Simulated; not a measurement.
# Te2O: one candidate of a structure search

Where does this trial cell of Te2O go when cell and atoms are let free?

Method: DFT PBE, scalar-relativistic, plane waves, PAW.

## Step 1: The starting structure

Symmetry: P4/mmm, No. 123, tetragonal system. The conventional cell has a = 3.279 Å, b = 3.279 Å, c = 8.213 Å, α = 90.00°, β = 90.00°, γ = 90.00°. Te (site symmetry 4mm) has 4 O at 3.23 Å and 4 Te at 3.28 Å as nearest neighbours. O (site symmetry 4/mmm) has 8 Te at 3.23 Å and 4 O at 3.28 Å as nearest neighbours.

Structure file:

```
Te O
1.0
     3.27885    0.00000    0.00000
     0.00000    3.27885    0.00000
     0.00000    0.00000    8.21296
Te O
2 1
Cartesian
  1.6394 1.6394 6.3521
  1.6394 1.6394 1.8609
  0.0000 0.0000 4.1065
```

A structure generator made this guess: random cell by space group and Wyckoff sites (P4/mmm, No. 123). Its size is a rough estimate.

## Step 2: The guess as it stands, on a coarse mesh

The input, input.yaml:

```yaml
crystal:
  lattice:
    - [3.27884827, 0.0, 0.0]
    - [0.0, 3.27884827, 0.0]
    - [0.0, 0.0, 8.21296242]
  atoms:
    - { symbol: Te, position: [0.5, 0.5, 0.77342398] }
    - { symbol: Te, position: [0.5, 0.5, 0.22657602] }
    - { symbol: O, position: [0.0, 0.0, 0.5] }
basis:
  ecutwfc: 420
kpoints:
  mp_grid: { grid: [6, 6, 2] }
hamiltonian:
  xc: pbe
scf:
  occupations: { method: gaussian, width: 0.1 }
  lower_state_search: "off"
output:
  forces: true
  stress: true
  eigenvalues: true
```

Launch:

```
> dft run input.yaml --threads 1 --pin off --max-ram 2560MiB --backend cpu --events-out ev --progress --plain --runs-dir out
```

The log of the run, shortened:

```text
[...]
SCF converged after 9 iterations
Free energy (F): -14522.153012 eV
[...]
E sigma→0 (E₀):  -14522.138237 eV
Entropy (-TS):   -0.029551 eV (-9.850 meV/atom)
Fermi energy:    5.776002 eV
[...]
--- Forces (eV/Å), atoms counted from 1 ---
  atom   1  Te    -0.00000000     0.00000000    -0.63391728
  atom   2  Te     0.00000000     0.00000000     0.63391728
  atom   3  O      0.00000000     0.00000000     0.00000000
[...]
--- Stress (GPa, compression-positive) ---
       -8.926653       0.000000       0.000000
        0.000000      -8.926653      -0.000000
        0.000000      -0.000000     -14.765205
  P = ⅓ Tr σ = -10.8728 GPa (-108.728 kbar)
--- Band table (eV; the first three rows and the last of 20) ---
  k-point 0: bands = ["-31.5771", "-31.5769", "-31.5350", "-31.5349", "-31.5119", "-31.5071", "-31.5037", "-31.5037", "-31.5027", "-31.5027", "-9.7850", "-6.2933", "-6.0862", "2.6505", "3.6643", "5.4882", "5.4882", "6.6931", "7.8169", "7.8169", "7.8914", "7.8914", "11.8223"]
[...]
```

Wall time 5.9 s (1 thread of Intel Xeon at 2.50GHz (Skylake/Cascade Lake), shared host); peak memory 0.37 GiB.

Read-out: pressure -10.9 GPa, largest force 0.63 eV/Å, gap on this mesh none (metal). A cheap, loose relaxation comes first.

[end of part 1 of 3]
